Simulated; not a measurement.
# Si48C47Fe: the cost of one run

Method: density functional theory, PAW datasets, plane waves.

## 1. Starting point

96 atoms (48 Si, 47 C, 1 Fe); a = 9.234 Å, b = 10.663 Å, c = 10.076 Å, α = 90.00°, β = 90.00°, γ = 90.00°. All atoms were shaken off their sites by about 0.02 Å along each axis. Defect site 1: (0.500, 0.417, 0.438). Starting moments add up to 1 μB.

Steps to follow: (2) PBEsol relaxation at the single k point (¼, ¼, ¼), on 1 × NVIDIA H100 80GB HBM3 with 2 threads of AMD EPYC 7R13; (3) HSE06 single point at the single k point (¼, ¼, ¼), on 1 × NVIDIA H100 80GB HBM3 with 2 threads of AMD EPYC 7R13.

## 2. Relaxing the atoms with PBEsol

Contents of in.yaml:

```yaml
crystal:
  lattice:
    - [9.234204, 0.000000, 0.000000]
    - [0.000000, 10.662740, 0.000000]
    - [0.000000, 0.000000, 10.075947]
  atoms:
    - { symbol: Si, position: [0.001687, 0.001098, 0.493590] }
    - { symbol: Si, position: [0.332767, 0.999356, 0.502274] }
    - { symbol: Si, position: [0.166277, 0.249783, 0.497554] }
    - { symbol: Si, position: [0.999292, 0.497731, 0.497492] }
    - { symbol: Si, position: [0.671041, 0.000109, 0.499876] }
    - { symbol: Si, position: [0.498547, 0.251481, 0.502996] }
    - { symbol: Si, position: [0.332961, 0.502299, 0.497549] }
    - { symbol: Si, position: [0.167118, 0.749681, 0.499668] }
    - { symbol: Si, position: [0.833004, 0.247291, 0.499923] }
    - { symbol: Si, position: [0.669978, 0.498849, 0.496690] }
    - { symbol: Si, position: [0.503793, 0.748360, 0.498117] }
    - { symbol: Si, position: [0.832282, 0.748183, 0.498492] }
    - { symbol: Si, position: [0.000934, 0.169197, 0.249171] }
    - { symbol: Si, position: [0.332251, 0.164093, 0.247855] }
    - { symbol: Si, position: [0.168948, 0.419151, 0.248514] }
    - { symbol: Si, position: [0.997186, 0.670321, 0.248250] }
    - { symbol: Si, position: [0.666129, 0.165652, 0.247664] }
    - { symbol: Si, position: [0.502337, 0.415274, 0.250896] }
    - { symbol: Si, position: [0.335551, 0.664353, 0.249314] }
    - { symbol: Si, position: [0.162620, 0.914230, 0.250395] }
    - { symbol: Si, position: [0.837731, 0.415134, 0.248259] }
    - { symbol: Si, position: [0.665413, 0.669453, 0.250017] }
    - { symbol: Si, position: [0.497459, 0.917107, 0.253793] }
    - { symbol: Si, position: [0.834554, 0.915318, 0.249255] }
    - { symbol: Si, position: [0.165180, 0.081470, 0.749147] }
    - { symbol: Si, position: [0.999902, 0.331380, 0.754035] }
    - { symbol: Si, position: [0.503301, 0.084375, 0.750620] }
    - { symbol: Si, position: [0.332342, 0.335252, 0.746689] }
    - { symbol: Si, position: [0.169595, 0.581357, 0.750189] }
    - { symbol: Si, position: [0.998160, 0.833650, 0.753917] }
    - { symbol: Si, position: [0.833850, 0.085406, 0.746403] }
    - { symbol: Si, position: [0.669157, 0.333910, 0.750450] }
    - { symbol: Si, position: [0.502137, 0.583095, 0.750683] }
    - { symbol: Si, position: [0.334450, 0.834449, 0.752819] }
    - { symbol: Si, position: [0.833047, 0.580616, 0.752044] }
    - { symbol: Si, position: [0.670391, 0.834644, 0.751790] }
    - { symbol: Si, position: [0.000959, 0.003087, 0.998818] }
    - { symbol: Si, position: [0.331867, 0.003018, 0.997275] }
    - { symbol: Si, position: [0.164986, 0.253674, 0.001678] }
    - { symbol: Si, position: [0.999046, 0.500737, 0.001613] }
    - { symbol: Si, position: [0.667083, 0.999787, 0.000112] }
    - { symbol: Si, position: [0.498705, 0.247048, 0.001764] }
    - { symbol: Si, position: [0.330871, 0.499769, 0.999260] }
    - { symbol: Si, position: [0.170670, 0.752591, 0.001112] }
    - { symbol: Si, position: [0.833015, 0.250248, 0.000144] }
    - { symbol: Si, position: [0.668340, 0.503617, 0.998382] }
    - { symbol: Si, position: [0.498506, 0.749789, 0.999036] }
    - { symbol: Si, position: [0.832389, 0.747541, 0.000020] }
    - { symbol: C, position: [0.000386, 0.004028, 0.187018] }
    - { symbol: C, position: [0.336629, 0.999193, 0.186661] }
    - { symbol: C, position: [0.166324, 0.249917, 0.190779] }
    - { symbol: C, position: [0.000026, 0.499090, 0.187256] }
    - { symbol: C, position: [0.668633, 0.002209, 0.188902] }
    - { symbol: C, position: [0.504991, 0.248807, 0.188538] }
    - { symbol: C, position: [0.332168, 0.501147, 0.189299] }
    - { symbol: C, position: [0.165656, 0.748782, 0.185353] }
    - { symbol: C, position: [0.836131, 0.250809, 0.189702] }
    - { symbol: C, position: [0.665064, 0.498774, 0.186569] }
    - { symbol: C, position: [0.494497, 0.748495, 0.188293] }
    - { symbol: C, position: [0.832164, 0.752131, 0.187626] }
    - { symbol: C, position: [0.005243, 0.000664, 0.685120] }
    - { symbol: C, position: [0.334230, 0.999939, 0.685934] }
    - { symbol: C, position: [0.170019, 0.250997, 0.689192] }
    - { symbol: C, position: [0.000535, 0.501008, 0.688467] }
    - { symbol: C, position: [0.671409, 0.998821, 0.684628] }
    - { symbol: C, position: [0.502611, 0.249962, 0.689040] }
    - { symbol: C, position: [0.335226, 0.497622, 0.686270] }
    - { symbol: C, position: [0.166072, 0.749900, 0.688401] }
    - { symbol: C, position: [0.836596, 0.249895, 0.685345] }
    - { symbol: C, position: [0.668837, 0.496815, 0.683011] }
    - { symbol: C, position: [0.499199, 0.747594, 0.690706] }
    - { symbol: C, position: [0.831623, 0.750543, 0.686322] }
    - { symbol: C, position: [0.002776, 0.168798, 0.437841] }
    - { symbol: C, position: [0.334733, 0.164329, 0.437757] }
    - { symbol: C, position: [0.166051, 0.421123, 0.437684] }
    - { symbol: C, position: [0.000191, 0.670711, 0.439055] }
    - { symbol: C, position: [0.665456, 0.166170, 0.437951] }
    - { symbol: C, position: [0.331926, 0.667045, 0.437190] }
    - { symbol: C, position: [0.167430, 0.916337, 0.437330] }
    - { symbol: C, position: [0.832722, 0.420777, 0.435005] }
    - { symbol: C, position: [0.663582, 0.667205, 0.440646] }
    - { symbol: C, position: [0.497760, 0.917811, 0.436456] }
    - { symbol: C, position: [0.833504, 0.919894, 0.438660] }
    - { symbol: C, position: [0.168416, 0.081253, 0.936706] }
    - { symbol: C, position: [0.998323, 0.329546, 0.943310] }
    - { symbol: C, position: [0.499346, 0.082219, 0.941155] }
    - { symbol: C, position: [0.334660, 0.337361, 0.935844] }
    - { symbol: C, position: [0.165765, 0.580055, 0.934823] }
    - { symbol: C, position: [0.002017, 0.833398, 0.938475] }
    - { symbol: C, position: [0.831377, 0.086811, 0.937495] }
    - { symbol: C, position: [0.668943, 0.332258, 0.939734] }
    - { symbol: C, position: [0.500491, 0.584804, 0.938153] }
    - { symbol: C, position: [0.333786, 0.833430, 0.939672] }
    - { symbol: C, position: [0.833061, 0.584538, 0.941535] }
    - { symbol: C, position: [0.666955, 0.833090, 0.935977] }
    - { symbol: Fe, position: [0.499649, 0.419399, 0.436769], spin: 1 }
  symmetry: { detect: false }
kpoints:
  mp_grid: { grid: [1, 1, 1], shift: [0.25, 0.25, 0.25] }
hamiltonian:
  xc: pbesol
total_charge: 1
magnetization:
  spin_polarized: true
scf:
  occupations: { method: fermi_dirac, width: 0.01 }
relax:
  f_tol: 0.03
  max_steps: 80
  escape_saddle: false
  adjacent_minimum: "off"
output:
  forces: true
  eigenvalues: true
  populations: true
  charged_corrections: { epsilon: 9.7 }
```

Launch:

```
> dft run in.yaml --threads 2 --pin off --max-ram 20900MiB --runs-dir r --events-out ev --progress --plain --backend cuda --devices 0, --max-vram 18GiB
```

Q: Estimate wall time and peak memory on 1 × NVIDIA H100 80GB HBM3 with 2 threads of AMD EPYC 7R13, shared host.

About 71 s, with a peak of 1.6 GiB on the host.
